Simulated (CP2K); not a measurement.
# GeH2Cl2O (SMILES [OH][GeH]([Cl])[Cl]) at 3 levels

We compute a comparison of 3 runs (B3LYP/6-31G*, GFN2-xTB, GFN1-xTB) of GeH2Cl2O. 

The results are computed with CP2K 2026.2.

3 further runs of the same task are left out: 3 that didn't finish. Runs told in other sessions of the task aren't counted.

## (1) Starting point

The species is GeH2Cl2O (6 atoms), meant as a singlet with charge 0. SMILES: `[OH][GeH]([Cl])[Cl]`. The Ge2–Cl3 distance was set to 3.206 Å, away from the relaxed value. At this shape a bond of the SMILES string is far longer than usual.

Bond lengths: O1–Ge2 1.752 Å, Ge2–Cl4 2.137 Å, O1–H5 0.961 Å, Ge2–H6 1.521 Å. Angles: O1–Ge2–Cl4 109.7°, O1–Ge2–H6 108.2°, Cl4–Ge2–H6 111.3°, Ge2–O1–H5 113.6°. A long bond or contact: Ge2–Cl3 3.206 Å.

## (2) The energy at B3LYP/6-31G(d) (spherical functions) (run 1)

Contents of mol.inp:

```
&global
  project mol
  run_type ENERGY
  print_level MEDIUM
&end

&force_eval
  method Quickstep
  &dft
    basis_set_file_name ./6_31gs.basis
    potential_file_name POTENTIAL
    # Quickstep
    &qs
      method GAPW
      eps_default 1.0E-10
    &end
    # plane-wave cutoff in Ry
    &mgrid
      cutoff 280
      rel_cutoff 50
      ngrids 4
    &end
    # cluster boundary conditions
    &poisson
      periodic NONE
      poisson_solver MULTIPOLE
    &end
    &scf
      scf_guess ATOMIC
      eps_scf 1.0E-07
      max_scf 100
      added_mos 3
      &diagonalization
        algorithm STANDARD
      &end
      &mixing
        method DIRECT_P_MIXING
        alpha 0.4
      &end
    &end
    &xc
      &xc_functional
        &hyb_gga_xc_b3lyp
        &end
      &end
      # exact exchange
      &hf
        fraction 0.2
        &screening
          eps_schwarz 1.0E-10
        &end
        &memory
          max_memory 1050
        &end
      &end
    &end
    # extra output
    &print
      &moments
        periodic F
        reference COM
        max_moment 1
      &end
      &mo ON
        energies T
        occupation_numbers T
        ndigits 6
        &each
          qs_scf 0
        &end
        add_last NUMERIC
      &end
      &lowdin ON
      &end
      &hirshfeld OFF
      &end
    &end
  &end
  &subsys
    &cell
      abc 11.2 10 10.3
      periodic NONE
    &end
    &coord
      UNIT bohr
      O     -2.2070546     3.1140608    -1.2011080
      Ge    -2.0263968     0.3932331     0.6755790
      Cl     3.6821314    -1.6300778     0.7968975
      Cl    -4.2695017    -2.5392439    -0.9614908
      H     -1.6639473     2.8513889    -2.9147117
      H     -2.9497170     1.0616292     3.3151484
    &end
    &topology
      &center_coordinates
      &end
    &end
    &kind O
      basis_set 6-31Gs
      potential ALL
      lebedev_grid 194
      radial_grid 100
    &end
    &kind Ge
      basis_set 6-31Gs
      potential ALL
      lebedev_grid 194
      radial_grid 100
    &end
    &kind Cl
      basis_set 6-31Gs
      potential ALL
      lebedev_grid 194
      radial_grid 100
    &end
    &kind H
      basis_set 6-31Gs
      potential ALL
      lebedev_grid 194
      radial_grid 100
    &end
  &end
&end
```

Command:

```
$ OMP_NUM_THREADS=1 cp2k.psmp mol.inp > mol.out
```

Standard output:

```text
CP2K| version string:                                       CP2K version 2026.2
[...]
 GLOBAL| Method name                                                        CP2K
[...]
 GLOBAL| Run type                                                         ENERGY
[...]
 DFT| Spin restricted Kohn-Sham (RKS) calculation                            RKS
 DFT| Multiplicity                                                             1
[...]
 DFT| Charge                                                                   0
[...]
 FUNCTIONAL| HYB_GGA_XC_B3LYP:
[...]
 QS| Method:                                                                GAPW
[...]
 QS| Density cutoff [a.u.]:                                                140.0
[...]
 QS| Relative density cutoff [a.u.]:                                        25.0
[...]
                             - Atoms:                                          6
[...]
                             - Spherical basis functions:                     86
[...]
 Number of electrons:                                                         76
[...]
     1 P_Mix/Diag. 0.40E+00   16.2     0.74343403     -3073.8219349475 -3.07E+03
[...]
    19 DIIS/Diag.  0.37E-07    3.7     0.00000001     -3073.5890173731  9.09E-13
  *** SCF run converged in    19 steps ***
[...]
  Overlap energy of the core charge distribution:               0.00000896220151
  Self energy of the core charge distribution:              -1008.35122978430581
  Core Hamiltonian energy:                                  -2240.46775005940026
  Hartree energy:                                             236.92149854646635
  Exchange-correlation energy:                                -20.50983986624616
  Hartree-Fock Exchange energy:                               -28.26641012360531
[...]
                     Mulliken Population Analysis
 #  Atom  Element  Kind  Atomic population                           Net charge
       1     O        1          8.607050                             -0.607050
       2     Ge       2         31.473085                              0.526915
       3     Cl       3         17.418032                             -0.418032
       4     Cl       3         17.079270                             -0.079270
       5     H        4          0.544156                              0.455844
       6     H        4          0.878406                              0.121594
 # Total charge                             76.000000                  0.000000
[...]
  Dipole moment [Debye]
    X= -0.4535662E+01 Y=  0.2094199E+01 Z= -0.5322419E+00  Total=      5.0240603
 ENERGY| Total FORCE_EVAL ( QS ) energy [hartree]          -3073.589017373090428
[...]
```

Wall time 85 s (1 thread of Intel Xeon Platinum 8259CL at 2.50GHz (Skylake/Cascade Lake), shared host); peak memory 0.75 GiB.

## (3) The energy at GFN2-xTB (run 2)

Contents of job.inp:

```
&GLOBAL
 PROJECT_NAME job
 RUN_TYPE ENERGY
 PRINT_LEVEL MEDIUM
&END GLOBAL
&FORCE_EVAL
 METHOD QUICKSTEP
 &DFT
  ! Quickstep
  &QS
   METHOD XTB
   EPS_DEFAULT 1.0E-10
   &XTB
    GFN_TYPE TBLITE
    &TBLITE
     METHOD GFN2
    &END TBLITE
    CHECK_ATOMIC_CHARGES F
   &END XTB
  &END QS
  ! cluster boundary conditions
  &POISSON
   PERIODIC NONE
   POISSON_SOLVER ANALYTIC
  &END POISSON
  ! self-consistent field
  &SCF
   SCF_GUESS ATOMIC
   EPS_SCF 1.0E-06
   MAX_SCF 150
   ADDED_MOS 8
   &DIAGONALIZATION
    ALGORITHM STANDARD
   &END DIAGONALIZATION
   &MIXING
    METHOD DIRECT_P_MIXING
    ALPHA 0.4
   &END MIXING
   &SMEAR ON
    METHOD FERMI_DIRAC
    ELECTRONIC_TEMPERATURE [K] 300
   &END SMEAR
  &END SCF
  ! extra output
  &PRINT
   &MOMENTS
    PERIODIC F
    REFERENCE COM
    MAX_MOMENT 1
   &END MOMENTS
   &MO ON
    ENERGIES T
    OCCUPATION_NUMBERS T
    NDIGITS 6
    &EACH
     QS_SCF 0
    &END EACH
    ADD_LAST NUMERIC
   &END MO
   &HIRSHFELD OFF
   &END HIRSHFELD
  &END PRINT
 &END DFT
 &SUBSYS
  &CELL
   ABC 12.2 11 11.3
   PERIODIC NONE
  &END CELL
  &COORD
   SCALED T
   O    0.41700725   0.63598182   0.43437611
   Ge   0.42484332   0.50509091   0.52226106
   Cl   0.67245176   0.40775545   0.52794239
   Cl   0.32754824   0.36401818   0.44559735
   H    0.44056463   0.62334545   0.35412832
   H    0.38479414   0.53724545   0.64587168
  &END COORD
 &END SUBSYS
&END FORCE_EVAL
```

Command:

```
$ OMP_NUM_THREADS=1 cp2k.psmp -i job.inp -o job.out
```

Standard output:

```text
CP2K| version string:                                       CP2K version 2026.2
[...]
 GLOBAL| Method name                                                        CP2K
[...]
 GLOBAL| Run type                                                         ENERGY
[...]
                             - Atoms:                                          6
[...]
                             - Spherical basis functions:                     33
[...]
 Number of electrons:                                                         26
[...]
  *** SCF run converged in    33 steps ***
[...]
  Fermi energy:                                                -0.37547862566207
[...]
 TB_DIPOLE| Moment [Debye]         -4.34893979       1.74756907      -0.37967002
 TB_DIPOLE| Derivative [a.u.]       0.00000000       0.00000000       0.00000000
[...]
 ENERGY| Total FORCE_EVAL ( QS ) energy [hartree]            -16.154690113232334
[...]
```

Run time: 1.1 s. Hardware: 1 thread of Intel Xeon Platinum 8259CL at 2.50GHz (Skylake/Cascade Lake), shared host; peak memory 0.19 GiB.

## (4) A single-point energy at GFN1-xTB (run 3)

Contents of gas.inp:

```
&GLOBAL
    PROJECT gas
    RUN_TYPE ENERGY
    PRINT_LEVEL MEDIUM
&END GLOBAL

&FORCE_EVAL
    METHOD Quickstep
    &DFT
        CHARGE 0
        MULTIPLICITY 1
        &QS
            METHOD XTB
            EPS_DEFAULT 1.0E-10
            &XTB
                GFN_TYPE 1
                CHECK_ATOMIC_CHARGES F
            &END XTB
        &END QS
        &POISSON
            PERIODIC NONE
            POISSON_SOLVER ANALYTIC
        &END POISSON
        &SCF
            SCF_GUESS ATOMIC
            EPS_SCF 1.0E-06
            MAX_SCF 30
            &OT ON
                MINIMIZER CG
                PRECONDITIONER FULL_ALL
            &END OT
            &OUTER_SCF
                EPS_SCF 1.0E-06
                MAX_SCF 5
            &END OUTER_SCF
        &END SCF
        &PRINT
            &MOMENTS
                PERIODIC F
                REFERENCE COM
                MAX_MOMENT 1
            &END MOMENTS
            &MO_CUBES
                NLUMO 1
                NHOMO -1
                WRITE_CUBE F
            &END MO_CUBES
            &HIRSHFELD OFF
            &END HIRSHFELD
        &END PRINT
    &END DFT
    &SUBSYS
        &CELL
            ABC [angstrom] 20.2 19 19.3
            PERIODIC NONE
        &END CELL
        &COORD
            SCALED T
            O    0.44987567   0.57872632   0.46157772
            Ge   0.45460834   0.50294737   0.51303368
            Cl   0.60415403   0.44659526   0.51636005
            Cl   0.39584597   0.42127368   0.46814767
            H    0.46410339   0.57141053   0.41459326
            H    0.43042022   0.52156316   0.58540674
        &END COORD
    &END SUBSYS
&END FORCE_EVAL
```

Command:

```
$ OMP_NUM_THREADS=1 cp2k.psmp -i gas.inp > gas.out 2>&1
```

Standard output:

```text
CP2K| version string:                                       CP2K version 2026.2
[...]
 GLOBAL| Method name                                                        CP2K
[...]
 GLOBAL| Run type                                                         ENERGY
[...]
                             - Atoms:                                          6
[...]
                             - Spherical basis functions:                     35
[...]
 Number of electrons:                                                         26
[...]
     1 OT CG       0.15E+00    0.0     0.43064775       -15.3199473192 -1.53E+01
[...]
    15 OT CG       0.81E-01    0.0     0.00000061       -15.9816072788 -3.12E-11
  *** SCF run converged in    15 steps ***
[...]
 TB_DIPOLE| Moment [Debye]         -5.78255762       0.87168872      -0.60892094
 TB_DIPOLE| Derivative [a.u.]       0.00000000       0.00000000       0.00000000
[...]
 ENERGY| Total FORCE_EVAL ( QS ) energy [hartree]            -15.981607278848990
[...]
```

Wall time 1.9 s (1 thread of Intel Xeon Platinum 8259CL at 2.50GHz (Skylake/Cascade Lake), shared host); peak memory 0.2 GiB.

## (5) All runs side by side

| run | level | scheme | SCF convergence threshold | energy (Eh) | dipole moment (D) | HOMO energy (eV) | LUMO energy (eV) | wall time |
| --- | --- | --- | --- | --- | --- | --- | --- | --- |
| 1 | B3LYP/6-31G* (spherical functions) | GAPW | 1e-07 | -3073.589017 | 5.02 | -7.30 | -4.61 | 85 s |
| 2 | GFN2-xTB | – | 1e-06 | -16.154690 | 4.70 | -10.75 | -9.70 | 1.1 s |
| 3 | GFN1-xTB | – | 1e-06 | -15.981607 | 5.88 | -11.85 | – | 1.9 s |

## (6) What came out

| quantity | value |
| --- | --- |
| run 3: total energy | -15.98161 Eh |
| run 3: dipole moment (from atomic charges alone) | 5.88 D |
| run 3: HOMO energy | -11.85 eV |
| run 3: dispersion energy | -5.51 kJ/mol |

**Reading.** The dipole moment (its size) runs from 4.70 D (GFN2-xTB) to 5.88 D (GFN1-xTB). Some of these are taken from atomic charges alone. In all runs a closed-shell determinant meets a far-stretched bond; if it breaks into open shells, such a determinant describes it badly, and no broken-symmetry solution was shown. Force-field and semi-empirical energies have zeros of their own, so their totals don't compare. All runs together took 88 s, the longest 85 s.
